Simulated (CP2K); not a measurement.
**InNH3 (SMILES [NH2][InH]) at U-revPBE-D3(BJ)/TZV2P-MOLOPT-PBE-GTH (core potential)**

Aim: the vertical doublet–quartet gap of InNH3 at U-revPBE-D3(BJ)/TZV2P-MOLOPT-PBE-GTH (core potential), from 2 runs. 

The calculation is run with CP2K 2026.2.

1 further run of the same task is left out (set aside as unsound or not needed).

### Step 1. The system as given

InNH3 has 5 atoms, charge 0, and is taken as a doublet. SMILES: `[NH2][InH]`. The shape is that of a PBE0-D4/def2-TZVP optimisation. This is one conformer, not always the lowest.

Bond lengths: N1–In2 2.036 Å, N1–H3 1.011 Å, N1–H4 1.009 Å, In2–H5 1.761 Å. Angles: N1–In2–H5 116.4°, In2–N1–H3 120.0°, In2–N1–H4 120.8°, H3–N1–H4 109.8°.

### Step 2. The energy at U-revPBE-D3(BJ)/TZV2P-MOLOPT-PBE-GTH (core potential)

Input file molecule.inp:

```
&GLOBAL
  PROJECT molecule
  RUN_TYPE ENERGY
  PRINT_LEVEL MEDIUM
&END GLOBAL
&FORCE_EVAL
  METHOD Quickstep
  &DFT
    BASIS_SET_FILE_NAME BASIS_MOLOPT_UZH
    POTENTIAL_FILE_NAME POTENTIAL_UZH
    MULTIPLICITY 2
    SPIN_POLARIZED T
    &QS
      METHOD GPW
      EPS_DEFAULT 1.0E-10
    &END QS
    &MGRID
      CUTOFF 400
      REL_CUTOFF 50
      NGRIDS 4
    &END MGRID
    &POISSON
      PERIODIC NONE
      POISSON_SOLVER MULTIPOLE
    &END POISSON
    &SCF
      SCF_GUESS ATOMIC
      EPS_SCF 1.0E-05
      MAX_SCF 40
      &OT
        MINIMIZER DIIS
        PRECONDITIONER FULL_ALL
      &END OT
      &OUTER_SCF
        EPS_SCF 1.0E-05
        MAX_SCF 2
      &END OUTER_SCF
    &END SCF
    &XC
      &XC_FUNCTIONAL
        &PBE
          PARAMETRIZATION REVPBE
        &END PBE
      &END XC_FUNCTIONAL
      &VDW_POTENTIAL
        POTENTIAL_TYPE PAIR_POTENTIAL
        &PAIR_POTENTIAL
          TYPE DFTD3(BJ)
          PARAMETER_FILE_NAME dftd3.dat
          REFERENCE_FUNCTIONAL revPBE
          R_CUTOFF 15
        &END PAIR_POTENTIAL
      &END VDW_POTENTIAL
    &END XC
    &PRINT
      &MOMENTS
        PERIODIC F
        REFERENCE COM
        MAX_MOMENT 1
      &END MOMENTS
      &MO_CUBES
        NLUMO 2
        NHOMO -1
        WRITE_CUBE F
      &END MO_CUBES
      &HIRSHFELD OFF
      &END HIRSHFELD
    &END PRINT
  &END DFT
  &SUBSYS
    &CELL
      ABC 8.7 10.8 8.5
      PERIODIC NONE
    &END CELL
    &COORD
      N     -0.299400    -0.736500     0.264700
      In     0.846600     0.946400     0.296000
      H     -0.846800    -0.960800    -0.554700
      H      0.017600    -1.585600     0.707600
      H      0.331900     2.262600    -0.755100
    &END COORD
    &TOPOLOGY
      &CENTER_COORDINATES
      &END CENTER_COORDINATES
    &END TOPOLOGY
    &KIND N
      BASIS_SET TZV2P-MOLOPT-PBE-GTH-q5
      POTENTIAL GTH-PBE-q5
    &END KIND
    &KIND In
      BASIS_SET TZV2P-MOLOPT-PBE-GTH-q13
      POTENTIAL GTH-PBE-q13
    &END KIND
    &KIND H
      BASIS_SET TZV2P-MOLOPT-PBE-GTH-q1
      POTENTIAL GTH-PBE-q1
    &END KIND
  &END SUBSYS
&END FORCE_EVAL
```

Run with:

```sh
$ OMP_NUM_THREADS=1 cp2k.psmp -i molecule.inp > molecule.out 2>&1
```

The log of the run:

```text
CP2K| version string:                                       CP2K version 2026.2
[...]
 GLOBAL| Method name                                                        CP2K
[...]
 GLOBAL| Run type                                                         ENERGY
[...]
 DFT| Spin unrestricted (spin-polarized) Kohn-Sham calculation               UKS
 DFT| Multiplicity                                                             2
[...]
 DFT| Charge                                                                   0
[...]
 FUNCTIONAL| PBE:
[...]
 QS| Method:                                                                 GPW
[...]
 QS| Density cutoff [a.u.]:                                                200.0
[...]
 QS| Relative density cutoff [a.u.]:                                        25.0
[...]
                             - Atoms:                                          5
[...]
                             - Spherical basis functions:                    112
[...]
 Number of electrons:                                                         11
[...]
     1 OT DIIS     0.15E+00    1.9     0.07553980       -66.1060051096 -6.61E+01
[...]
     5 OT DIIS     0.15E+00    2.0     0.00000982       -68.0135038984 -1.96E-07
  *** SCF run converged in     5 steps ***
[...]
  Overlap energy of the core charge distribution:               0.00000023004161
  Self energy of the core charge distribution:               -119.02868067689309
  Core Hamiltonian energy:                                     36.97732608063498
  Hartree energy:                                              25.08111157038989
  Exchange-correlation energy:                                -11.03747874538224
  Dispersion energy:                                           -0.00578235715536
  Total energy:                                               -68.01350389836421
[...]
                     Mulliken Population Analysis
 #  Atom  Element  Kind  Atomic population (alpha,beta) Net charge  Spin moment
       1     N        1         2.752744     2.695056    -0.447800     0.057688
       2     In       2         6.675257     5.929484     0.395260     0.745773
       3     H        3         0.465180     0.451373     0.083447     0.013807
       4     H        3         0.453179     0.462395     0.084426    -0.009216
       5     H        3         0.653641     0.461692    -0.115332     0.191949
 # Total charge and spin       11.000000    10.000000     0.000000     1.000000
[...]
  Dipole moment [Debye]
    X=  0.3880960E+00 Y= -0.7387510E+00 Z= -0.2326481E+00  Total=      0.8663121
[...]
 WARNING : did not converge in ot_eigensolver
 number of iterations          299  exceeded maximum
 current gradient / target gradient   1.1536979751223251E-004  /    1.0000000000000001E-005
[...]
 WARNING : did not converge in ot_eigensolver
 number of iterations          299  exceeded maximum
 current gradient / target gradient   3.5246206503797186E-004  /    1.0000000000000001E-005
[...]
 HOMO - LUMO gap [eV] :    2.246740
 ENERGY| Total FORCE_EVAL ( QS ) energy [hartree]            -68.013503898364206
[...]
```

It took 95 s on 1 thread of Intel Xeon at 2.60GHz (Ice Lake), shared host; peak memory 0.91 GiB.

### Step 3. The quartet at the same level

Input file molecule.xyz:

```xyz
5

N     -0.299400    -0.736500     0.264700
In     0.846600     0.946400     0.296000
H     -0.846800    -0.960800    -0.554700
H      0.017600    -1.585600     0.707600
H      0.331900     2.262600    -0.755100
```

Input file calc.inp:

```
&FORCE_EVAL
   METHOD QS
   &DFT
      BASIS_SET_FILE_NAME BASIS_MOLOPT_UZH
      POTENTIAL_FILE_NAME POTENTIAL_UZH
      MULTIPLICITY 4
      LSD T
      ! Quickstep
      &QS
         METHOD GPW
         EPS_DEFAULT 1.0E-10
      &END QS
      ! plane-wave cutoff in Ry
      &MGRID
         CUTOFF 400
         REL_CUTOFF 50
         NGRIDS 4
      &END MGRID
      ! no periodic images
      &POISSON
         PERIODIC NONE
         POISSON_SOLVER MULTIPOLE
      &END POISSON
      ! SCF settings
      &SCF
         SCF_GUESS ATOMIC
         EPS_SCF 1.0E-05
         MAX_SCF 40
         &OT
            MINIMIZER DIIS
            PRECONDITIONER FULL_ALL
         &END OT
         &OUTER_SCF
            EPS_SCF 1.0E-05
            MAX_SCF 2
         &END OUTER_SCF
      &END SCF
      &XC
         &XC_FUNCTIONAL
            &PBE
               PARAMETRIZATION REVPBE
            &END PBE
         &END XC_FUNCTIONAL
         &VDW_POTENTIAL
            POTENTIAL_TYPE PAIR_POTENTIAL
            &PAIR_POTENTIAL
               TYPE DFTD3(BJ)
               PARAMETER_FILE_NAME dftd3.dat
               REFERENCE_FUNCTIONAL revPBE
               R_CUTOFF 15
            &END PAIR_POTENTIAL
         &END VDW_POTENTIAL
      &END XC
      ! extra output
      &PRINT
         &MOMENTS
            PERIODIC F
            REFERENCE COM
            MAX_MOMENT 1
         &END MOMENTS
         &MO_CUBES
            NLUMO 2
            NHOMO -1
            WRITE_CUBE F
         &END MO_CUBES
         &HIRSHFELD OFF
         &END HIRSHFELD
      &END PRINT
   &END DFT
   &SUBSYS
      &CELL
         ABC 8.7 10.8 8.5
         PERIODIC NONE
      &END CELL
      &TOPOLOGY
         COORD_FILE_NAME molecule.xyz
         COORD_FILE_FORMAT XYZ
         &CENTER_COORDINATES
         &END CENTER_COORDINATES
      &END TOPOLOGY
      &KIND N
         BASIS_SET TZV2P-MOLOPT-PBE-GTH-q5
         POTENTIAL GTH-PBE-q5
      &END KIND
      &KIND In
         BASIS_SET TZV2P-MOLOPT-PBE-GTH-q13
         POTENTIAL GTH-PBE-q13
      &END KIND
      &KIND H
         BASIS_SET TZV2P-MOLOPT-PBE-GTH-q1
         POTENTIAL GTH-PBE-q1
      &END KIND
   &END SUBSYS
&END FORCE_EVAL

&GLOBAL
   PROJECT_NAME calc
   RUN_TYPE ENERGY
   PRINT_LEVEL MEDIUM
&END GLOBAL
```

Run with:

```sh
$ OMP_NUM_THREADS=1 cp2k.psmp -i calc.inp -o calc.out
```

The log of the run, cut to the lines that bear on the results:

```text
CP2K| version string:                                       CP2K version 2026.2
[...]
 GLOBAL| Method name                                                        CP2K
[...]
 GLOBAL| Run type                                                         ENERGY
[...]
 DFT| Spin unrestricted (spin-polarized) Kohn-Sham calculation               UKS
 DFT| Multiplicity                                                             4
[...]
 DFT| Charge                                                                   0
[...]
 FUNCTIONAL| PBE:
[...]
 QS| Method:                                                                 GPW
[...]
 QS| Density cutoff [a.u.]:                                                200.0
[...]
 QS| Relative density cutoff [a.u.]:                                        25.0
[...]
                             - Atoms:                                          5
[...]
                             - Spherical basis functions:                    112
[...]
 Number of electrons:                                                         12
[...]
     1 OT DIIS     0.15E+00    1.8     0.09239335       -66.0117092219 -6.60E+01
[...]
    27 OT DIIS     0.15E+00    2.0     0.00000907       -67.8673566761 -1.14E-07
  *** SCF run converged in    27 steps ***
[...]
  Overlap energy of the core charge distribution:               0.00000023004161
  Self energy of the core charge distribution:               -119.02868067689309
  Core Hamiltonian energy:                                     37.00013520455315
  Hartree energy:                                              25.16498435636165
  Exchange-correlation energy:                                -10.99801343299083
  Dispersion energy:                                           -0.00578235715536
  Total energy:                                               -67.86735667608285
[...]
                     Mulliken Population Analysis
 #  Atom  Element  Kind  Atomic population (alpha,beta) Net charge  Spin moment
       1     N        1         2.944669     2.086818    -0.031486     0.857851
       2     In       2         7.496949     5.676580    -0.173528     1.820369
       3     H        3         0.450045     0.420178     0.129777     0.029867
[...]
  Dipole moment [Debye]
    X= -0.2682883E+01 Y= -0.4188581E+01 Z= -0.3150623E+00  Total=      4.9841084
[...]
 HOMO - LUMO gap [eV] :    0.917735
 ENERGY| Total FORCE_EVAL ( QS ) energy [hartree]            -67.867356676082849
[...]
```

Run time: 61 s. Hardware: 1 thread of Intel Xeon at 2.60GHz (Ice Lake), shared host; peak memory 0.91 GiB.

### Step 4. Results

Level: U-revPBE-D3(BJ)/TZV2P-MOLOPT-PBE-GTH (core potential).

```
                                        quantity          value
                           doublet: total energy   -68.01350 Eh
                          doublet: dipole moment         0.87 D
     doublet: HOMO energy (highest over α and β)       -4.52 eV
      doublet: LUMO energy (lowest over α and β)       -3.36 eV
                      doublet: dispersion energy  -15.18 kJ/mol
                                   doublet: ⟨S²⟩          0.753
                           quartet: total energy   -67.86736 Eh
                          quartet: dipole moment         4.98 D
     quartet: HOMO energy (highest over α and β)       -2.28 eV
                      quartet: dispersion energy  -15.18 kJ/mol
                                   quartet: ⟨S²⟩          3.756
vertical energy of the quartet above the doublet       3.977 eV
```

In words: At this shape the quartet lies 3.98 eV (384 kJ/mol) above the doublet.
